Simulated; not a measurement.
# (111) superlattice of 14 and 10 atomic planes of ZnSe and ZnS, in-plane a of ZnS, 24 atoms, part 2 of 2

PAW. Earlier steps stand in the parts before.

## Step 5: Changed settings: starting moment 8 μB

in.yaml reads:

```yaml
crystal:
  lattice:
    - [2.678134, -2.678134, 0.000000]
    - [0.000000, 2.678134, -2.678134]
    - [22.556583, 22.556583, 22.556583]
  atoms:
    - { symbol: Zn, position: [0.999621, 0.001864, 0.000911] }
    - { symbol: Zn, position: [0.995699, 0.988422, 0.258608] }
    - { symbol: Zn, position: [0.006926, 0.010846, 0.518425] }
    - { symbol: Zn, position: [0.996085, 0.999161, 0.762391] }
    - { symbol: Zn, position: [0.331247, 0.668165, 0.086539] }
    - { symbol: Zn, position: [0.334716, 0.666383, 0.344306] }
    - { symbol: Zn, position: [0.330630, 0.657563, 0.604068] }
    - { symbol: Zn, position: [0.339511, 0.674583, 0.842263] }
    - { symbol: Zn, position: [0.665533, 0.335930, 0.171981] }
    - { symbol: Zn, position: [0.658321, 0.324503, 0.431028] }
    - { symbol: Zn, position: [0.671243, 0.348829, 0.682493] }
    - { symbol: Zn, position: [0.665207, 0.333460, 0.919986] }
    - { symbol: Se, position: [0.996894, 0.992945, 0.064897] }
    - { symbol: Se, position: [0.999742, 0.993696, 0.323060] }
    - { symbol: Se, position: [0.991683, 0.996046, 0.583035] }
    - { symbol: Se, position: [0.326183, 0.669431, 0.150909] }
    - { symbol: Se, position: [0.341419, 0.678079, 0.409082] }
    - { symbol: Se, position: [0.676710, 0.334352, 0.236872] }
    - { symbol: Se, position: [0.671452, 0.350502, 0.496749] }
    - { symbol: S, position: [0.001211, 0.998877, 0.822261] }
    - { symbol: S, position: [0.341276, 0.662292, 0.664123] }
    - { symbol: S, position: [0.328035, 0.653635, 0.900779] }
    - { symbol: S, position: [0.663169, 0.326858, 0.742401] }
    - { symbol: S, position: [0.664424, 0.327072, 0.979507] }
kpoints:
  mp_grid: { grid: [4, 4, 1] }
hamiltonian:
  xc: pbesol
magnetization:
  spin_polarized: true
  initial_magnetization: 8
scf:
  occupations: { method: fermi_dirac, width: 0.01 }
  max_iter: 70
output:
  forces: true
  eigenvalues: true
  stress: true
```

The run is started by

```sh
dft run in.yaml --threads 2 --pin off --max-ram 30400MiB --runs-dir r --events-out ev --progress --plain --backend cuda --devices 0, --max-vram 18GiB
```

Standard output, shortened:

```text
Pseudopotentials: kind: paw
Functional definition: PBEsol
[...]
Crystal: 24 atoms, lattice volume = 485.355 Å³
Basis set: ecut = 420 eV, 9515 PW (Γ), exchange–correlation on 54×54×540 points (8 copies of the dense FFT grid, shifted against one another)
Bands: 177, of which v1, the nominal top of the filled ones, is band 143 counted from 1 (142 counted from 0)
Symmetry: 1 space group operations
Space group: P1 (ITA 1), of the structure as read, at distance tolerance 7.9e-5 Å
Magnetic group: BNS 1.1 (UNI 1), of the structure as read, at distance tolerance 7.9e-5 Å
k-points: 10 of 16 (time reversal used)
[...]
Starting moments: Σ|m| = 8 μB on 24 of 24 sites
[...]
SCF iter   1: F=—  HF=-81769.290453 eV  |F-HF|=—  |Δ(HF+E_count)|=         —  Δρ=4.29e-2 (↑2.65e-2 ↓4.29e-2)  dr2=4.25e1  dr2_m=3.25e0  M=8.000 μB ∫|m|=8.117 μB  β_m=1.00  ethr=3.10e-3  ⟨swp⟩=6.0  Hψ=14310  notcnv=0  defer=181
[...]
WARN: the starting moments were not kept: the SCF closed with an absolute magnetisation of 1.5e-5 μB, where they sum to 8 μB in size (24 sites). That is at most 0.1 of that sum. Measured as dr2_m measures the in/out step, that magnetisation stands 3.2e-12 eV from none, at or under the [...]
SCF converged after 15 iterations
Magnetization: 0.0000 μB (143.0000 up, 143.0000 down)
Absolute magnetization: 0.0000 μB (∫|ρ↑−ρ↓|, with the PAW one-centre terms)
Spin contamination: 0.0000 ħ² per cell (⟨S²⟩ above its minimum at these occupations)
[...]
Free energy (F): -81780.805140 eV
[...]
E sigma→0 (E₀):  -81780.805140 eV
Fermi energy:    8.196199 eV
[...]
--- Forces (eV/Å), atoms counted from 1 ---
  atom   1  Zn    -0.08271947    -0.15113141     0.05408626
  atom   2  Zn     0.70561607     0.38090076     0.10457066
  atom   3  Zn     0.35316281     0.58660715     0.26885787
  atom   4  Zn    -0.02268571    -0.13170853     0.05729610
  atom   5  Zn     0.37344437     0.22172667     0.57368071
  atom   6  Zn     0.42819078     0.36169675     0.57828574
  atom   7  Zn     0.21231758     0.56616760     0.22537008
  atom   8  Zn    -0.29101753    -0.27716141    -0.07555207
[...]
--- Stress (GPa, compression-positive) ---
        3.859439      -2.674565      -2.523490
       -2.674565       3.860766      -2.768224
       -2.523490      -2.768224       3.852971
  P = ⅓ Tr σ = 3.8577 GPa (38.577 kbar)
--- Band table (eV; the first three rows and the last of 20) ---
[... band rows left out ...]
[...]
```

Wall time 14 s (1 × data-centre GPU with 2 threads, shared host); peak host memory 1.3 GiB.

The moments did not stay on the atoms that were seeded.

Change from the base: energy 0.0 meV/atom; forces by 0.000 eV/Å rms; pressure 0.00 GPa; frontier spacing 0.83 eV (base 0.83).

## Step 6: Changed settings: mixing beta 0.01

in.yaml, as its differences from that of step 5:

```diff
@@ -34,8 +34,6 @@
   xc: pbesol
-magnetization:
-  spin_polarized: true
-  initial_magnetization: 8
 scf:
   occupations: { method: fermi_dirac, width: 0.01 }
-  max_iter: 70
+  max_iter: 80
+  mixing: { beta: 0.01 }
 output:
```

The run is started by

```sh
dft run in.yaml --threads 2 --pin off --max-ram 30400MiB --runs-dir r --events-out ev --progress --plain --backend cuda --devices 0, --max-vram 18GiB
```

Standard output, shortened:

```text
[... 2 set-up lines as earlier in the session ...]
[...]
Crystal: 24 atoms, lattice volume = 485.355 Å³
Basis set: ecut = 420 eV, 9515 PW (Γ), exchange–correlation on 54×54×540 points (8 copies of the dense FFT grid, shifted against one another)
Bands: 172, of which v1, the nominal top of the filled ones, is band 143 counted from 1 (142 counted from 0)
[... 2 set-up lines as earlier in the session ...]
k-points: 10 of 16 (time reversal used)
[...]
SCF iter   1: F=—  HF=-81780.851844 eV  |F-HF|=—  |Δ(HF+E_count)|=         —  Δρ=4.26e-3  dr2=1.99e-1  ethr=1.77e-3  ⟨swp⟩=5.7  Hψ=6776  notcnv=0  defer=76
[...]
SCF iter  11: F=-81780.805140 eV  HF=-81780.805140 eV  |F-HF|=3.05e-8  |Δ(HF+E_count)|=   1.28e-7  Δρ=2.34e-6  dr2=2.13e-8  ethr=3.50e-11  ⟨swp⟩=12.0  Hψ=8101  notcnv=0
[...]
SCF converged after 11 iterations
Free energy (F): -81780.805140 eV
[...]
E sigma→0 (E₀):  -81780.805140 eV
Fermi energy:    8.196232 eV
[...]
--- Forces (eV/Å), atoms counted from 1 ---
  atom   1  Zn    -0.08272224    -0.15113398     0.05408267
  atom   2  Zn     0.70561980     0.38090501     0.10457516
  atom   3  Zn     0.35316514     0.58661074     0.26885976
  atom   4  Zn    -0.02268885    -0.13171072     0.05729215
  atom   5  Zn     0.37344169     0.22172479     0.57367675
  atom   6  Zn     0.42819519     0.36170102     0.57829007
  atom   7  Zn     0.21230478     0.56615389     0.22535725
  atom   8  Zn    -0.29102220    -0.27716605    -0.07555714
[...]
--- Stress (GPa, compression-positive) ---
        3.859404      -2.674576      -2.523500
       -2.674576       3.860730      -2.768235
       -2.523500      -2.768235       3.852937
  P = ⅓ Tr σ = 3.8577 GPa (38.577 kbar)
--- Band table (eV; the first three rows and the last of 10) ---
[...]
```

Wall time 7.9 s (1 × data-centre GPU with 2 threads, shared host); peak host memory 1.3 GiB.

Compared with the base run, energy 0.0 meV/atom; forces by 0.000 eV/Å rms; pressure 0.00 GPa; frontier spacing 0.83 eV (base 0.83).

## Step 7: What came out

What follows sums up all 2 parts.

| settings | status | cycles | time | energy from base (meV/atom) | forces from base (eV/Å rms) | filled to empty level on the mesh (eV) |
| --- | --- | --- | --- | --- | --- | --- |
| base | converged | 9 | 11 s (GPU) | 0 | 0 | 0.83 |
| xc grid 3 | converged | 9 | 16 s (GPU) | 0.0 | 0.000 | 0.83 |
| mixer msr1, k points 2×2×1 | converged | 10 | 5.6 s (GPU) | +385.1 | 0.135 | 0.83 |
| starting moment 8 μB | converged | 15 | 14 s (GPU) | 0.0 | 0.000 | 0.83 |
| mixing beta 0.01 | converged | 11 | 7.9 s (GPU) | 0.0 | 0.000 | 0.83 |

**Reading.** Among these variants the forces move most with mixer msr1, k points 2×2×1 (0.135 eV/Å rms).
